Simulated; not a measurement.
# YIn: LDA, GGA and meta-GGA on one cell

Aim: hold the geometry of YIn and change the functional (LDA, PBEsol, r²SCAN), with LAPW and PAW, to see how pressure and electronic structure move.

Program: an electronic-structure code. Level of theory: DFT, scalar-relativistic, functionals as named in each step. These are calculated values, not measurements.

## Step 1: The structure to begin with

The structure is cubic, space group Pm-3m (No. 221). The conventional cell has a = 3.810 Å, b = 3.810 Å, c = 3.810 Å, α = 90.00°, β = 90.00°, γ = 90.00°. Y (site symmetry m-3m) has 8 In at 3.30 Å as nearest neighbours. In (site symmetry m-3m) is surrounded by 8 Y at 3.30 Å.

Coordinates:

```
CELL_PARAMETERS angstrom
3.81000 0.00000 0.00000
0.00000 3.81000 0.00000
0.00000 0.00000 3.81000
ATOMIC_POSITIONS crystal
Y 0.50000 0.50000 0.50000
In 0.00000 0.00000 0.00000
```

Atoms are numbered in the order of the input: Y1, In2.

## Step 2: LDA, LAPW

File input.yaml:

```yaml
crystal:
  lattice:
    - [3.81, 0.0, 0.0]
    - [0.0, 3.81, 0.0]
    - [0.0, 0.0, 3.81]
  atoms:
    - { symbol: "Y", position: [0.5, 0.5, 0.5] }
    - { symbol: In, position: [0.0, 0.0, 0.0] }
kpoints:
  mp_grid: { grid: [10, 10, 10] }
  band_path:
    path:
      - [0.0, 0.0, 0.0]
      - [0.0, 0.5, 0.0]
      - [0.5, 0.5, 0.0]
      - [0.0, 0.0, 0.0]
      - [0.5, 0.5, 0.5]
      - [0.0, 0.5, 0.0]
      - [0.5, 0.5, 0.5]
      - [0.5, 0.5, 0.0]
    npoints: 5
scf:
  occupations: { method: fermi_dirac, width: 0.05 }
hamiltonian:
  xc: lda
  pseudopotentials: { kind: all_electron, lapw: { basis_error: 0.0005 } }
output:
  forces: true
  stress: true
  eigenvalues: true
```

The program printed (excerpt; [...] marks lines left out):

```text
LAPW: plane waves up to 6.775 Å⁻¹, error target 5.0e-4 eV per atom; small_component_spin mean_spin; Y in spheres of 1.606 Å, 27 of its electrons in bands, Dirac shells []; In in spheres of 1.693 Å, 21 of its electrons in bands, Dirac shells []
[...]
Pseudopotentials: kind: all_electron
Pseudopotential: Y, LAPW, valence charge 27, Koelling and Harmon's equation, gaussian nucleus
Pseudopotential: In, LAPW, valence charge 21, Koelling and Harmon's equation, gaussian nucleus
Functional definition: SPW92
[...]
Crystal: 2 atoms, lattice volume = 55.306 Å³
Basis set: ecut = 174.89477652175722 eV, 257 PW (Γ), exchange–correlation at level 2
Bands: 29, of which v1, the nominal top of the filled ones, is band 24 counted from 1 (23 counted from 0)
Symmetry: 48 space group operations
Space group: Pm-3m (ITA 221), of the structure as read, at distance tolerance 3.8e-5 Å
k-points: 56 of 1000
[...]
SCF iter   1: F=—  HF=-251922.957703 eV  |F-HF|=—  |Δ(HF+E_count)|=         —  Δρ=9.46e-3  dr2=9.06e-2  ethr=1.88e-4  ⟨swp⟩=2.9  Hψ=10089  notcnv=0
[...]
SCF iter   9: F=-251922.844581 eV  HF=-251922.844581 eV  |F-HF|=2.88e-9  |Δ(HF+E_count)|=   1.54e-7  Δρ=1.18e-5  dr2=9.71e-8  ethr=1.06e-9  ⟨swp⟩=2.0  Hψ=5010  notcnv=0
[...]
NSCF: frozen V_eff on 36 k-points
SCF converged after 9 iterations
Free energy (F): -251922.844581 eV
[...]
E sigma→0 (E₀):  -251922.840250 eV
Entropy (-TS):   -0.008662 eV (-4.331 meV/atom)
Fermi energy:    12.839649 eV
[...]
--- Forces (eV/Å), atoms counted from 1 ---
  atom   1  Y     -0.00000000     0.00000000     0.00000000
  atom   2  In     0.00000000     0.00000000    -0.00000000
[...]
--- Stress (GPa, compression-positive) ---
       -6.444733      -0.000000       0.000000
       -0.000000      -6.444733       0.000000
        0.000000       0.000000      -6.444733
  P = ⅓ Tr σ = -6.4447 GPa (-64.447 kbar)
--- Band table (eV; the first three rows and the last of 56) ---
[...]
```

It took 12 s on 1 thread, shared host.

Read from it: pressure -6.44 GPa; no gap.

## Step 3: LDA, PAW

input.yaml: that of step 2 with these lines changed.

```diff
@@ -25,3 +25,3 @@
   xc: lda
-  pseudopotentials: { kind: all_electron, lapw: { basis_error: 0.0005 } }
+  pseudopotentials: { kind: paw }
 output:
@@ -30 +30,2 @@
   eigenvalues: true
+  efg: { contact_densities: true }
```

The program printed (excerpt; [...] marks lines left out):

```text
Y, In: output.efg is read without spin–orbit coupling, which moves field gradients at and beside such atoms by some per cent and up to a factor of two; PAW files take it under magnetization.noncollinear and magnetization.spin_orbit
[...]
Pseudopotentials: kind: paw
Pseudopotential: Y, paw, valence charge 11, recommended cutoff 420 eV (normal)
Pseudopotential: In, paw, valence charge 13, recommended cutoff 420 eV (normal)
[... 1 set-up line as earlier in the session ...]
[...]
Crystal: 2 atoms, lattice volume = 55.306 Å³
Basis set: ecut = 420 eV, 1045 PW (Γ)
Bands: 16, of which v1, the nominal top of the filled ones, is band 12 counted from 1 (11 counted from 0)
[... 2 set-up lines as earlier in the session ...]
k-points: 56 of 1000
[...]
  atom   1  Y      0.00000000    -0.00000000     0.00000000
  atom   2  In     0.00000000     0.00000000     0.00000000
[...]
--- Stress (GPa, compression-positive) ---
       -6.453555      -0.000000       0.000000
       -0.000000      -6.453555       0.000000
        0.000000       0.000000      -6.453555
  P = ⅓ Tr σ = -6.4536 GPa (-64.536 kbar)
--- PAW observables at the nuclei: V_zz in 10²¹ V/m², potentials from the cell's mean, atoms counted from 1 ---
  atom   1  Y  V_zz =    +0.000000   η = 0.0000   by run symmetry: forbidden
            electrostatic potential = -5716.384103 V   contact ρ = 441927.785753 e/Å³
  atom   2  In V_zz =    +0.000000   η = 0.0000   by run symmetry: forbidden
            electrostatic potential = -7939.729837 V   contact ρ = 1128501.004557 e/Å³
--- Band table (eV; the first three rows and the last of 56) ---
  k-point 0: bands = ["-32.5931", "-12.5479", "-12.5479", "-12.5479", "-3.9331", "-3.9331", "-3.8580", "-3.8580", "-3.8580", "2.4902", "10.1045", "10.1045", "13.2003", "13.2003", "13.2003", "13.6444"]
[...]
```

Run time: 4.2 s. Hardware: 1 thread, shared host.

Result: pressure -6.45 GPa; no gap.

## Step 4: PBEsol, LAPW

input.yaml: that of step 3 with these lines changed.

```diff
@@ -24,4 +24,4 @@
 hamiltonian:
-  xc: lda
-  pseudopotentials: { kind: paw }
+  xc: pbesol
+  pseudopotentials: { kind: all_electron, lapw: { basis_error: 0.0005 } }
 output:
@@ -30,2 +30 @@
   eigenvalues: true
-  efg: { contact_densities: true }
```

The program printed (excerpt; [...] marks lines left out):

```text
LAPW: plane waves up to 6.779 Å⁻¹, error target 5.0e-4 eV per atom; small_component_spin mean_spin; Y in spheres of 1.608 Å, 27 of its electrons in bands, Dirac shells []; In in spheres of 1.691 Å, 21 of its electrons in bands, Dirac shells []
[...]
[... 3 set-up lines as earlier in the session ...]
Functional definition: PBEsol
[...]
Crystal: 2 atoms, lattice volume = 55.306 Å³
Basis set: ecut = 175.1009565044592 eV, 257 PW (Γ), exchange–correlation at level 2
Bands: 29, of which v1, the nominal top of the filled ones, is band 24 counted from 1 (23 counted from 0)
[... 2 set-up lines as earlier in the session ...]
k-points: 56 of 1000
[...]
SCF iter   1: F=—  HF=-252040.468001 eV  |F-HF|=—  |Δ(HF+E_count)|=         —  Δρ=9.28e-3  dr2=7.38e-2  ethr=1.53e-4  ⟨swp⟩=2.9  Hψ=10195  notcnv=0
[...]
SCF iter  10: F=-252040.357262 eV  HF=-252040.357262 eV  |F-HF|=4.19e-9  |Δ(HF+E_count)|=   1.16e-8  Δρ=4.44e-6  dr2=1.75e-8  ethr=2.44e-10  ⟨swp⟩=2.0  Hψ=5009  notcnv=0
[...]
NSCF: frozen V_eff on 36 k-points
SCF converged after 10 iterations
Free energy (F): -252040.357262 eV
[...]
E sigma→0 (E₀):  -252040.353049 eV
Entropy (-TS):   -0.008428 eV (-4.214 meV/atom)
Fermi energy:    13.009984 eV
[...]
--- Forces (eV/Å), atoms counted from 1 ---
  atom   1  Y     -0.00000000     0.00000000    -0.00000000
  atom   2  In    -0.00000000    -0.00000000     0.00000000
[...]
--- Stress (GPa, compression-positive) ---
       -4.488854      -0.000000       0.000000
       -0.000000      -4.488854       0.000000
        0.000000       0.000000      -4.488854
  P = ⅓ Tr σ = -4.4889 GPa (-44.889 kbar)
--- Band table (eV; the first three rows and the last of 56) ---
[...]
```

Wall time 14 s (1 thread, shared host).

In short: pressure -4.49 GPa; no gap.

## Step 5: PBEsol, PAW

input.yaml: that of step 4 with these lines changed.

```diff
@@ -25,3 +25,3 @@
   xc: pbesol
-  pseudopotentials: { kind: all_electron, lapw: { basis_error: 0.0005 } }
+  pseudopotentials: { kind: paw }
 output:
@@ -30 +30,2 @@
   eigenvalues: true
+  efg: { contact_densities: true }
```

The program printed (excerpt; [...] marks lines left out):

```text
Y, In: output.efg is read without spin–orbit coupling, which moves field gradients at and beside such atoms by some per cent and up to a factor of two; PAW files take it under magnetization.noncollinear and magnetization.spin_orbit
[...]
[... 4 set-up lines as earlier in the session ...]
[...]
Crystal: 2 atoms, lattice volume = 55.306 Å³
Basis set: ecut = 420 eV, 1045 PW (Γ), exchange–correlation on 54×54×54 points (8 copies of the dense FFT grid, shifted against one another)
Bands: 16, of which v1, the nominal top of the filled ones, is band 12 counted from 1 (11 counted from 0)
[... 2 set-up lines as earlier in the session ...]
k-points: 56 of 1000
[...]
  atom   1  Y      0.00000000    -0.00000000     0.00000000
  atom   2  In     0.00000000     0.00000000    -0.00000000
[...]
--- Stress (GPa, compression-positive) ---
       -4.494349      -0.000000       0.000000
       -0.000000      -4.494349       0.000000
        0.000000       0.000000      -4.494349
  P = ⅓ Tr σ = -4.4943 GPa (-44.943 kbar)
--- PAW observables at the nuclei: V_zz in 10²¹ V/m², potentials from the cell's mean, atoms counted from 1 ---
  atom   1  Y  V_zz =    -0.000000   η = 0.0000   by run symmetry: forbidden
            electrostatic potential = -5716.114015 V   contact ρ = 443150.233152 e/Å³
  atom   2  In V_zz =    -0.000000   η = 0.0000   by run symmetry: forbidden
            electrostatic potential = -7939.857897 V   contact ρ = 1131388.499023 e/Å³
--- Band table (eV; the first three rows and the last of 56) ---
  k-point 0: bands = ["-32.4394", "-12.3793", "-12.3793", "-12.3793", "-3.7806", "-3.7806", "-3.7053", "-3.7053", "-3.7053", "2.6729", "10.2632", "10.2632", "13.3829", "13.3829", "13.3829", "13.8612"]
[...]
```

Wall time 4.7 s (1 thread, shared host).

Read from it: pressure -4.49 GPa; no gap.

## Step 6: r²SCAN, LAPW

input.yaml: that of step 5 with these lines changed.

```diff
@@ -24,4 +24,4 @@
 hamiltonian:
-  xc: pbesol
-  pseudopotentials: { kind: paw }
+  xc: r2scan
+  pseudopotentials: { kind: all_electron, lapw: { basis_error: 0.0005 } }
 output:
@@ -30,2 +30 @@
   eigenvalues: true
-  efg: { contact_densities: true }
```

The program printed (excerpt; [...] marks lines left out):

```text
LAPW: plane waves up to 6.784 Å⁻¹, error target 5.0e-4 eV per atom; small_component_spin mean_spin; Y in spheres of 1.610 Å, 27 of its electrons in bands, Dirac shells []; In in spheres of 1.690 Å, 21 of its electrons in bands, Dirac shells []
[...]
[... 3 set-up lines as earlier in the session ...]
Functional definition: r2SCAN
[...]
Crystal: 2 atoms, lattice volume = 55.306 Å³
Basis set: ecut = 175.34448493559293 eV, 257 PW (Γ), exchange–correlation at level 3
Bands: 29, of which v1, the nominal top of the filled ones, is band 24 counted from 1 (23 counted from 0)
[... 2 set-up lines as earlier in the session ...]
k-points: 56 of 1000
[...]
the basis was enlarged: its passes take 1.2 MiB over the memory plan, 1 of 1 planned eigensolver slots
[...]
SCF iter  10: F=-252203.706556 eV  HF=-252203.706556 eV  |F-HF|=5.09e-9  |Δ(HF+E_count)|=   1.38e-7  Δρ=4.77e-6  dr2=1.77e-8  dr2_τ=1.35e-9  ethr=3.36e-10  ⟨swp⟩=3.0  Hψ=5187  notcnv=0
[...]
NSCF: frozen V_eff on 36 k-points
SCF converged after 10 iterations
Free energy (F): -252203.706556 eV
[...]
E sigma→0 (E₀):  -252203.702793 eV
Entropy (-TS):   -0.007526 eV (-3.763 meV/atom)
Fermi energy:    13.251598 eV
[...]
--- Forces (eV/Å), atoms counted from 1 ---
  atom   1  Y     -0.00000000    -0.00000000    -0.00000000
  atom   2  In    -0.00000000     0.00000000     0.00000000
[...]
--- Stress (GPa, compression-positive) ---
       -2.519326      -0.000000       0.000000
       -0.000000      -2.519326       0.000000
        0.000000       0.000000      -2.519326
  P = ⅓ Tr σ = -2.5193 GPa (-25.193 kbar)
--- Band table (eV; the first three rows and the last of 56) ---
[...]
```

Wall time 17 s (1 thread, shared host).

In short: pressure -2.52 GPa; no gap.

## Step 7: r²SCAN, PAW

input.yaml: that of step 6 with these lines changed.

```diff
@@ -25,3 +25,3 @@
   xc: r2scan
-  pseudopotentials: { kind: all_electron, lapw: { basis_error: 0.0005 } }
+  pseudopotentials: { kind: paw }
 output:
@@ -30 +30,2 @@
   eigenvalues: true
+  efg: { contact_densities: true }
```

The program printed (excerpt; [...] marks lines left out):

```text
Y, In: output.efg is read without spin–orbit coupling, which moves field gradients at and beside such atoms by some per cent and up to a factor of two; PAW files take it under magnetization.noncollinear and magnetization.spin_orbit
[...]
[... 1 set-up line as earlier in the session ...]
Pseudopotential: Y, paw, valence charge 11, recommended cutoff 500 eV (meta_gga)
Pseudopotential: In, paw, valence charge 13, recommended cutoff 500 eV (meta_gga)
[... 1 set-up line as earlier in the session ...]
[...]
Crystal: 2 atoms, lattice volume = 55.306 Å³
Basis set: ecut = 500 eV, 1365 PW (Γ), exchange–correlation on 120×120×120 points (64 copies of the dense FFT grid, shifted against one another)
Bands: 16, of which v1, the nominal top of the filled ones, is band 12 counted from 1 (11 counted from 0)
[... 2 set-up lines as earlier in the session ...]
[...]
  atom   1  Y     -0.00000000     0.00000000    -0.00000000
  atom   2  In    -0.00000000     0.00000000    -0.00000000
[...]
--- Stress (GPa, compression-positive) ---
       -2.532845       0.000000       0.000000
        0.000000      -2.532845       0.000000
        0.000000       0.000000      -2.532845
  P = ⅓ Tr σ = -2.5328 GPa (-25.328 kbar)
--- PAW observables at the nuclei: V_zz in 10²¹ V/m², potentials from the cell's mean, atoms counted from 1 ---
  atom   1  Y  V_zz =    -0.000000   η = 0.0000   by run symmetry: forbidden
            electrostatic potential = -5715.548602 V   contact ρ = 443558.671359 e/Å³
  atom   2  In V_zz =    +0.000000   η = 0.0000   by run symmetry: forbidden
            electrostatic potential = -7940.665299 V   contact ρ = 1132306.966348 e/Å³
--- Band table (eV; the first three rows and the last of 56) ---
  k-point 0: bands = ["-33.9968", "-13.2464", "-13.2464", "-13.2464", "-4.2667", "-4.2667", "-4.1823", "-4.1823", "-4.1823", "2.3822", "10.4749", "10.4749", "13.6739", "13.6739", "13.6739", "14.3342"]
[...]
```

Run time: 8.7 s. Hardware: 1 thread, shared host.

In short: pressure -2.53 GPa; no gap.

## Step 8: Functionals side by side

| run | pressure (GPa) | SCF cycles, all passes | time |
| --- | --- | --- | --- |
| LDA, LAPW | -6.44 | 9 | 12 s |
| LDA, PAW | -6.45 | 6 | 4.2 s |
| PBEsol, LAPW | -4.49 | 10 | 14 s |
| PBEsol, PAW | -4.49 | 6 | 4.7 s |
| r²SCAN, LAPW | -2.52 | 10 | 17 s |
| r²SCAN, PAW | -2.53 | 7 | 8.7 s |

## Step 9: Summary of results

```
               quantity      value
   pressure, LDA (LAPW)  -6.44 GPa
pressure, PBEsol (LAPW)  -4.49 GPa
pressure, r²SCAN (LAPW)  -2.52 GPa
```

What this shows: At the same cell the pressure rises in the order LDA (-6.4 GPa) < PBEsol (-4.5 GPa) < r²SCAN (-2.5 GPa) (LAPW): the lower it is, the smaller the cell that the functional wants. Over the pairs set side by side here (LDA, PBEsol, r²SCAN), PAW stays within 0.01 GPa of LAPW.
